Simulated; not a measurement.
# ZrBrF2: a trial structure relaxed, part 3 of 3

Where does this trial cell of ZrBrF2 go when cell and atoms are let free?

DFT PBE, scalar-relativistic, plane waves, PAW. The steps go on from the part before.

## 4. Spin check on a coarse mesh

input.yaml reads:

```yaml
crystal:
  lattice:
    - [3.873456028, 0.0, 0.0]
    - [0.0, 4.6192975925, 0.0]
    - [0.0, 0.0, 5.51089971]
  atoms:
    - { symbol: Zr, position: [0.5, 0.5, 0.5], spin: 1.0 }
    - { symbol: Br, position: [0.0, 0.5, 0.0] }
    - { symbol: F, position: [0.0, 0.5, 0.5] }
    - { symbol: F, position: [0.0, 0.0, 0.5] }
basis:
  ecutwfc: 420
kpoints:
  mp_grid: { grid: [4, 4, 4] }
hamiltonian:
  xc: pbe
scf:
  occupations: { method: gaussian, width: 0.1 }
  lower_state_search: "off"
output:
  forces: true
  stress: true
  eigenvalues: true
  populations: true
magnetization:
  spin_polarized: true
```

Launch:

```
$ dft run input.yaml --threads 1 --pin off --max-ram 2560MiB --backend cpu --events-out ev --progress --plain --runs-dir out
```

The log of the run, shortened:

```text
[...]
SCF converged after 19 iterations
Magnetization: 1.0000 μB (17.0000 up, 16.0000 down)
Absolute magnetization: 1.1218 μB (∫|ρ↑−ρ↓|, with the PAW one-centre terms)
Spin contamination: 0.0070 ħ² per cell (⟨S²⟩ above its minimum at these occupations)
[...]
        0.000000       0.759864       0.000000
        0.000000       0.000000       0.855585
  P = ⅓ Tr σ = 0.6958 GPa (6.958 kbar)
--- Band table (eV; the first three rows and the last of 54) ---
[... band rows left out ...]
[...]
--- Löwdin populations: 4 sites ---
  site symbol       q [e]    m [muB]
     0     Zr     10.5642     1.0450
     1     Br      7.3951    -0.0302
     2      F      7.2646    -0.0158
     3      F      7.6456    -0.0116
  spilling = 0.003953 (of n_electrons = 33.000000)
```

Wall time 29 s (1 thread of Arm Neoverse N1, shared host); peak memory 0.42 GiB.

Site by site:

| atom | moment in the atom's sphere (μB) | Löwdin electrons |
| --- | --- | --- |
| Zr1 | 0.36 | 10.56 |
| Br2 | -0.02 | 7.40 |
| F3 | -0.01 | 7.26 |
| F4 | -0.01 | 7.65 |

The same cell is solved with trial moments on Zr. The largest site moment that stays is 0.36 μB and the cell's total 1.00 μB. The workflow keeps spin only above 0.25 μB on a site, so spin is kept from here on.

## 5. Relaxation on the finer mesh

The end of the coarse run is made exact in the group found at a tolerance of 0.06 Å and reduced to its primitive cell.

input.yaml reads:

```yaml
crystal:
  lattice:
    - [3.873456028, 0.0, 0.0]
    - [0.0, 4.6192975925, 0.0]
    - [0.0, 0.0, 5.51089971]
  atoms:
    - { symbol: Zr, position: [0.5, 0.5, 0.5], spin: 0.4 }
    - { symbol: Br, position: [0.0, 0.5, 0.0] }
    - { symbol: F, position: [0.0, 0.5, 0.5] }
    - { symbol: F, position: [0.0, 0.0, 0.5] }
basis:
  ecutwfc: 420
kpoints:
  mp_grid: { grid: [12, 10, 8] }
hamiltonian:
  xc: pbe
scf:
  occupations: { method: gaussian, width: 0.1 }
output:
  forces: true
  stress: true
  eigenvalues: true
  populations: true
magnetization:
  spin_polarized: true
relax:
  adjacent_minimum: "off"
  f_tol: 0.01
  max_steps: 80
  cell: { stress_tol: 0.05 }
```

Launch:

```
$ dft run input.yaml --threads 1 --pin off --max-ram 2560MiB --backend cpu --events-out ev --progress --plain --runs-dir out
```

The log of the run:

```text
Warning: RAYON_NUM_THREADS=1 ignored (pool sized by the plan → 1); use --threads N
[... 10 set-up lines as earlier in the session ...]
Crystal: 4 atoms, lattice volume = 98.605 Å³
Basis set: ecut = 420 eV, 1929 PW (Γ), exchange–correlation on 54×64×80 points (8 copies of the dense FFT grid, shifted against one another)
Bands: 21, of which v1, the nominal top of the filled ones, is band 17 counted from 1 (16 counted from 0)
[... 1 set-up line as earlier in the session ...]
Space group: Pmmm (ITA 47), of the structure as read, at distance tolerance 4.6e-5 Å
Magnetic group: BNS 47.249 (UNI 347), of the structure as read, at distance tolerance 4.6e-5 Å
k-points: 210 of 960
[... 7 set-up lines as earlier in the session ...]
Initial density: superposition of atomic densities (chi_scale 0.1, normalization cell, long waves kept (reshape's long-wave potential 0.06 eV rms))
Starting moments: Σ|m| = 0.4 μB on 1 of 4 sites
[... 2 set-up lines as earlier in the session ...]
SCF iter   1: F=—  HF=-8586.644470 eV  |F-HF|=—  |Δ(HF+E_count)|=         —  Δρ=8.67e-2 (↑8.67e-2 ↓8.30e-2)  dr2=3.34e1  dr2_m=4.37e-2  M=0.536 μB ∫|m|=0.559 μB  β_m=0.30  ethr=3.10e-3  ⟨swp⟩=5.9  Hψ=91488  notcnv=0
Mixer restart at iter 1: flushing history
automatic band count: the SCF goes on with 25 bands, as 21 were too few: the levels above may hold too much charge
preconditioner: auto → Kerker (q_TF=auto, 2.273 Å⁻¹)  [metal: Δε(μ)=0.001 eV  Ē_g=9.428 eV  σ=0.100 eV  W_gap=0.00  n_scr=18 (ndim 8)  ℏωp=17.9 eV  f_vac=0.128  D(μ)=6.33/eV (n_scr^D=64)]
spin=Collinear: Kerker preconditioning applied to the charge; magnetization (m = ρ↑ − ρ↓) channel mixes plain (no charge-response kernel on spin).
SCF iter   2: F=—  HF=-8584.469565 eV  |F-HF|=—  |Δ(HF+E_count)|=    2.17e0  Δρ=3.12e-2 (↑3.12e-2 ↓2.51e-2)  dr2=2.22e0  dr2_m=8.10e-2  M=0.715 μB ∫|m|=0.736 μB  β_m=0.29  ethr=3.10e-3  ⟨swp⟩=3.5  Hψ=25768  notcnv=0  defer=971
SCF iter   3: F=—  HF=-8584.168057 eV  |F-HF|=—  |Δ(HF+E_count)|=   3.02e-1  Δρ=1.99e-2 (↑1.99e-2 ↓1.18e-2)  dr2=7.56e-1  dr2_m=6.21e-2  M=0.802 μB ∫|m|=0.821 μB  β_m=0.52  ethr=3.10e-3  ⟨swp⟩=2.0  Hψ=18602  notcnv=0  defer=1056
SCF iter   4: F=—  HF=-8584.200162 eV  |F-HF|=—  |Δ(HF+E_count)|=   3.21e-2  Δρ=8.62e-3 (↑8.62e-3 ↓4.79e-3)  dr2=1.86e-1  dr2_m=1.46e-2  M=0.995 μB ∫|m|=1.030 μB  β_m=0.63  ethr=2.29e-3  ⟨swp⟩=2.1  Hψ=18363  notcnv=0  defer=1081
SCF iter   5: F=—  HF=-8584.230815 eV  |F-HF|=—  |Δ(HF+E_count)|=         —  Δρ=2.56e-3 (↑2.56e-3 ↓2.28e-3)  dr2=4.95e-2  dr2_m=6.44e-4  M=1.000 μB ∫|m|=1.096 μB  β_m=0.63  ethr=5.63e-4  ⟨swp⟩=2.5  Hψ=18950  notcnv=0  defer=1313
Mixer restart at iter 5: flushing history
SCF iter   6: F=—  HF=-8584.227990 eV  |F-HF|=—  |Δ(HF+E_count)|=   2.83e-3  Δρ=1.80e-3 (↑1.51e-3 ↓1.80e-3)  dr2=2.61e-2  dr2_m=1.41e-4  M=1.000 μB ∫|m|=1.102 μB  β_m=0.82  ethr=1.50e-4  ⟨swp⟩=1.6  Hψ=12156  notcnv=0  defer=1334
SCF iter   7: F=—  HF=-8584.227251 eV  |F-HF|=—  |Δ(HF+E_count)|=   7.39e-4  Δρ=2.02e-3 (↑2.02e-3 ↓1.81e-3)  dr2=2.01e-2  dr2_m=2.42e-5  M=1.000 μB ∫|m|=1.111 μB  β_m=0.75  ethr=7.91e-5  ⟨swp⟩=2.0  Hψ=15611  notcnv=0  defer=1374
SCF iter   8: F=—  HF=-8584.223308 eV  |F-HF|=—  |Δ(HF+E_count)|=   3.94e-3  Δρ=5.05e-4 (↑5.05e-4 ↓4.29e-4)  dr2=1.26e-3  dr2_m=2.72e-5  M=1.000 μB ∫|m|=1.117 μB  β_m=0.87  ethr=6.10e-5  ⟨swp⟩=2.1  Hψ=16240  notcnv=0  defer=1410
SCF iter   9: F=—  HF=-8584.223583 eV  |F-HF|=—  |Δ(HF+E_count)|=   2.75e-4  Δρ=2.71e-4 (↑2.41e-4 ↓2.71e-4)  dr2=2.04e-4  dr2_m=2.46e-6  M=1.000 μB ∫|m|=1.115 μB  β_m=0.88  ethr=3.82e-6  ⟨swp⟩=2.5  Hψ=16750  notcnv=0  defer=1417
SCF iter  10: F=—  HF=-8584.223673 eV  |F-HF|=—  |Δ(HF+E_count)|=   9.04e-5  Δρ=1.52e-4 (↑1.52e-4 ↓1.34e-4)  dr2=8.12e-5  dr2_m=3.03e-7  M=1.000 μB ∫|m|=1.115 μB  β_m=0.87  ethr=6.17e-7  ⟨swp⟩=2.1  Hψ=15355  notcnv=0  defer=1417
SCF iter  11: F=—  HF=-8584.223745 eV  |F-HF|=—  |Δ(HF+E_count)|=   7.13e-5  Δρ=4.47e-5 (↑4.47e-5 ↓4.15e-5)  dr2=1.60e-5  dr2_m=3.10e-8  M=1.000 μB ∫|m|=1.115 μB  β_m=0.93  ethr=2.46e-7  ⟨swp⟩=2.1  Hψ=14483  notcnv=0  defer=1417
SCF iter  12: F=—  HF=-8584.223774 eV  |F-HF|=—  |Δ(HF+E_count)|=   2.88e-5  Δρ=1.61e-5 (↑1.61e-5 ↓1.58e-5)  dr2=3.20e-6  dr2_m=2.07e-9  M=1.000 μB ∫|m|=1.115 μB  β_m=0.97  ethr=4.85e-8  ⟨swp⟩=2.0  Hψ=13071  notcnv=0  defer=1417
SCF iter  13: F=—  HF=-8584.223780 eV  |F-HF|=—  |Δ(HF+E_count)|=   6.46e-6  Δρ=6.83e-6 (↑6.83e-6 ↓5.23e-6)  dr2=4.57e-7  dr2_m=2.47e-9  M=1.000 μB ∫|m|=1.115 μB  β_m=0.98  ethr=9.69e-9  ⟨swp⟩=2.0  Hψ=13877  notcnv=0  defer=1417
SCF iter  14: F=-8584.223780 eV  HF=-8584.223780 eV  |F-HF|=2.07e-8  |Δ(HF+E_count)|=   2.91e-7  Δρ=2.17e-6 (↑2.17e-6 ↓1.86e-6)  dr2=3.72e-8  dr2_m=3.82e-10  M=1.000 μB ∫|m|=1.115 μB  ethr=3.03e-10  ⟨swp⟩=9.6  Hψ=54696  notcnv=0
SCF 1 converged in 14 iterations: F = -8584.223780 eV  dr2 = 3.72e-8
relax step   1: F+E_penalty+E_count = -8584.22378030 eV  Δ(F+E_penalty+E_count) = +0.000e0 eV  max|allowed force component| = 4.739e-30 eV/Å  Δτ_max = 0.0000 Å  P = +0.764 GPa  Ω = 98.605 Å³  (14 SCF iters, dr2 threshold 1.00e-7 eV, accepted)
[... 19 lines left out ...]
relax step   2: F+E_penalty+E_count = -8584.22438621 eV  Δ(F+E_penalty+E_count) = -6.059e-4 eV  max|allowed force component| = 2.051e-28 eV/Å  Δτ_max = 0.0000 Å  P = -0.067 GPa  Ω = 101.196 Å³  energy of the carried Pulay correction = -4.171e-3 eV  (9 SCF iters, dr2 threshold 4.00e-7 eV, accepted)
[... 14 lines left out ...]
relax step   3: F+E_penalty+E_count = -8584.22592865 eV  Δ(F+E_penalty+E_count) = -1.542e-3 eV  max|allowed force component| = 6.681e-30 eV/Å  Δτ_max = 0.0000 Å  P = -0.041 GPa  Ω = 100.718 Å³  energy of the carried Pulay correction = -3.392e-3 eV  (7 SCF iters, dr2 threshold 4.00e-7 eV, accepted)
[... 9 lines left out ...]
relax step   4: F+E_penalty+E_count = -8584.22600056 eV  Δ(F+E_penalty+E_count) = -7.191e-5 eV  max|allowed force component| = 4.733e-30 eV/Å  Δτ_max = 0.0000 Å  P = -0.005 GPa  Ω = 100.680 Å³  energy of the carried Pulay correction = -3.334e-3 eV  (5 SCF iters, dr2 threshold 3.68e-8 eV, accepted)
[... 12 lines left out ...]
relax step   5: F+E_penalty+E_count = -8584.22987638 eV  Δ(F+E_penalty+E_count) = -3.876e-3 eV  max|allowed force component| = 4.635e-30 eV/Å  Δτ_max = 0.0000 Å  P = +0.073 GPa  Ω = 100.680 Å³  stress off target by 9.23e-2 GPa  SCF on the basis re-selected at this cell (its energy is not comparable with the rows above)  (8 SCF iters)
[... 11 lines left out ...]
relax step   6: F+E_penalty+E_count = -8584.22960689 eV  Δ(F+E_penalty+E_count) = +2.695e-4 eV  max|allowed force component| = 5.916e-31 eV/Å  Δτ_max = 0.0000 Å  P = +0.007 GPa  Ω = 100.885 Å³  energy of the carried Pulay correction = -3.289e-4 eV  (6 SCF iters, dr2 threshold 2.13e-8 eV, accepted)
[... 8 lines left out ...]
relax step   7: F+E_penalty+E_count = -8584.22993959 eV  Δ(F+E_penalty+E_count) = -3.327e-4 eV  max|allowed force component| = 6.508e-30 eV/Å  Δτ_max = 0.0000 Å  P = +0.010 GPa  Ω = 100.885 Å³  stress off target by 1.46e-2 GPa  SCF on the basis re-selected at this cell (its energy is not comparable with the rows above)  (5 SCF iters)
basis re-selected at this cell: Δ(F+E_penalty+E_count) = -3.327e-4 eV, ΔP = +0.003 GPa vs the last step (what re-selecting the basis moved, of the pressure what is left beyond the Pulay correction that the steps carried, after the strain that the cell walked since its last selection, with what the two solves' SCF thresholds leave and, on support functions, any second-order correction that the steps lacked; it is no measure of the basis error at this ecutwfc). This SCF's stress stands 1.46e-2 GPa from its target on what of the cell is left free (relax.cell.stress_tol is 5.00e-2 GPa) and its largest allowed force component is 6.51e-30 eV/Å (relax.f_tol is 1.00e-2 eV/Å): within both
SCF converged after 5 iterations
Magnetization: 1.0000 μB (17.0000 up, 16.0000 down)
Absolute magnetization: 1.1193 μB (∫|ρ↑−ρ↓|, with the PAW one-centre terms)
Spin contamination: 0.0063 ħ² per cell (⟨S²⟩ above its minimum at these occupations)
Per-site moments (μB) at R_I (Å): [(0.3692909828246628, 0.8006606810835508), (-0.020909866462535683, 1.1480470569061618), (-0.011923976804687788, 0.8006606810835508), (-0.009605754527130177, 0.9629400444932601)]
Free energy (F): -8584.229940 eV
Harris-Foulkes:  -8584.229940 eV  (|F-HF|=1.61e-9)
Internal energy: -8584.225698 eV  (E = F + TS)
E sigma→0 (E₀):  -8584.227819 eV
Entropy (-TS):   -0.004242 eV (-1.060 meV/atom)
Fermi energy:    3.968104 eV
--- Per-component energies (eV) ---
  E_band       = -351.468082
  E_kinetic    = 874.373982
  E_local      = -3218.549958  (includes V_loc(G=0)·N_el)
  E_nonlocal   = 296.715751
  E_hartree    = 1206.959924
  E_xc         = -582.429234
  E_vxc        = -494.435691  (∫ρ·V_xc dr)
  E_paw        = -5601.461083  (= ΣΔE_a)
  E_vpaw       = -223.496119  (= ΣTr[D̂ρ^β])
  E_aug_tail   = 0.004161  (compensation charges beyond the density's cutoff)
  E_ewald      = -1559.839241
  E_smearing   = -0.004242  (= −TS)
  E_closure    = 0.000000  (closes the sum)
  Σ components = -8584.229940   (vs F -8584.229940, Δ=0.00e0)
--- Forces (eV/Å), atoms counted from 1 ---
  atom   1  Zr     0.00000000     0.00000000     0.00000000
  atom   2  Br     0.00000000     0.00000000     0.00000000
  atom   3  F     -0.00000000     0.00000000     0.00000000
  atom   4  F      0.00000000     0.00000000     0.00000000
  max |Σ_I F_I| component: 7.89e-31 eV/Å
--- Stress (GPa, compression-positive) ---
        0.004985       0.000000       0.000000
        0.000000       0.014600       0.000000
        0.000000       0.000000       0.010779
  P = ⅓ Tr σ = 0.0101 GPa (0.101 kbar)
--- Band table (eV; the first three rows and the last of 420) ---
  k-point 0 ↑: bands = ["-47.4544", "-25.8542", "-25.3745", "-25.3337", "-22.7238", "-17.3558", "-10.3605", "-3.8443", "-3.7270", "-3.2900", "0.9120", "1.1520", "1.6786", "2.1060", "2.2335", "2.3174", "3.5583", "3.6834", "3.9710", "4.2520", "4.2542", "8.4464", "10.8409", "10.9312", "12.2116"]
  k-point 1 ↑: bands = ["-47.4544", "-25.8542", "-25.3745", "-25.3338", "-22.7237", "-17.3558", "-10.3670", "-3.7833", "-3.7256", "-3.2896", "0.9131", "1.1268", "1.6826", "1.8516", "2.1722", "2.2306", "3.6330", "3.7951", "4.1089", "4.2549", "4.4188", "8.4125", "10.3012", "11.3389", "12.1736"]
  k-point 2 ↑: bands = ["-47.4544", "-25.8542", "-25.3745", "-25.3342", "-22.7233", "-17.3557", "-10.3825", "-3.7222", "-3.6256", "-3.2884", "0.9160", "0.9894", "1.4529", "1.6959", "2.0400", "2.0581", "3.7950", "3.8941", "4.2566", "4.4105", "4.8769", "8.2562", "9.8089", "11.4541", "11.8082"]
  k-point 209 ↓: bands = ["-46.9388", "-27.0248", "-24.5761", "-24.5326", "-20.2304", "-17.4200", "-10.2674", "-6.4818", "-3.9412", "-3.7711", "0.4241", "0.5918", "0.7264", "1.0321", "1.6700", "2.3386", "4.5915", "5.0684", "6.0010", "6.3354", "6.3453", "10.0696", "10.6015", "12.7798", "12.8879"]
--- Relaxed structure (5 steps of the walk, 5 accepted, 2 SCFs on fresh bases) ---
  F+E_penalty+E_count = -8584.22993959 eV   max|allowed force component| = 6.508e-30 eV/Å   (the final SCF, on the basis selected at the relaxed cell)
  cell:  # Å, volume = 100.8848 Å³
    - [3.881991181011156, 0.0, 0.0]
    - [0.0, 4.6688002157248985, 0.0]
    - [0.0, 0.0, 5.566288760757149]
  atoms:
    - { symbol: Zr, position: [0.49999999999999994, 0.49999999999999994, 0.49999999999999994] }
    - { symbol: Br, position: [0.0, 0.49999999999999994, 0.0] }
    - { symbol: F, position: [0.0, 0.49999999999999994, 0.49999999999999994] }
    - { symbol: F, position: [0.0, 0.0, 0.49999999999999994] }
--- Löwdin populations: 4 sites ---
  site symbol       q [e]    m [muB]
     0     Zr     10.5455     1.0379
     1     Br      7.4056    -0.0256
     2      F      7.2679    -0.0153
     3      F      7.6494    -0.0100
  spilling = 0.003989 (of n_electrons = 33.000000)
```

Run time: 13 min. Hardware: 1 thread of Arm Neoverse N1, shared host; peak memory 0.97 GiB.

The steps of the relaxation:

| step | E - E(step 1) (eV/cell) | largest force component (eV/Å) | pressure (GPa) | volume (Å³) |
| --- | --- | --- | --- | --- |
| 1 | 0.0000 | 0.0000 | 0.76 | 98.60 |
| 2 | -0.0006 | 0.0000 | -0.07 | 101.20 |
| 3 | -0.0021 | 0.0000 | -0.04 | 100.72 |
| 4 | -0.0022 | 0.0000 | -0.01 | 100.68 |
| 5 | -0.0061 | 0.0000 | 0.07 | 100.68 |
| 6 | -0.0058 | 0.0000 | 0.01 | 100.88 |
| 7 | -0.0062 | 0.0000 | 0.01 | 100.88 |

Step 1 is the start. Steps 5, 7 each repeat the geometry before them on a plane-wave basis chosen anew, so the energy can jump there without any move.

|  | before | after | change |
| --- | --- | --- | --- |
| a (Å) | 3.873 | 3.882 | +0.2 % |
| b (Å) | 4.619 | 4.669 | +1.1 % |
| c (Å) | 5.511 | 5.566 | +1.0 % |
| volume (Å³/atom) | 24.65 | 25.22 | +2.3 % |
| shortest distance (Å) | 1.937 | 1.941 | +0.2 % |
| space group (0.01 Å) | Pmmm | Pmmm | same |

The run keeps the 8 symmetry operations of the start, so it could not have lowered the symmetry.

Per atom:

| atom | moment in the atom's sphere (μB) | Löwdin electrons |
| --- | --- | --- |
| Zr1 | 0.37 | 10.55 |
| Br2 | -0.02 | 7.41 |
| F3 | -0.01 | 7.27 |
| F4 | -0.01 | 7.65 |

## 6. Results

The summary covers parts 1 to 3. Changes of volume or cell count from the first structure of part 1.

| quantity | value |
| --- | --- |
| symmetry at the end (tolerance 0.05 Å) | space group Pmmm (No. 47) |
| conventional cell | a = 3.882 Å, b = 4.669 Å, c = 5.566 Å, α = 90.00°, β = 90.00°, γ = 90.00° |
| volume | 25.22 Å³/atom |
| energy over the elements (uncorrected; H, N, O, F and Cl as molecules) | -1.51 eV/atom |
| gap on the mesh | none (metal) |
| total moment | 1.00 μB/cell |

In words: The space group Pmmm (No. 47) is kept, and the volume per atom grows by 36.6 % from the first guess. It lies below the elements, which doesn't yet make it stable: competing phases were not computed in this session. No finished test with a distortion of lower symmetry is shown, so the end may be a saddle point. An odd count of electrons in a cell without spin polarisation forces a partly filled band, so those cells are metals by count; spin or a larger cell could change that. Other magnetic orders were not searched.
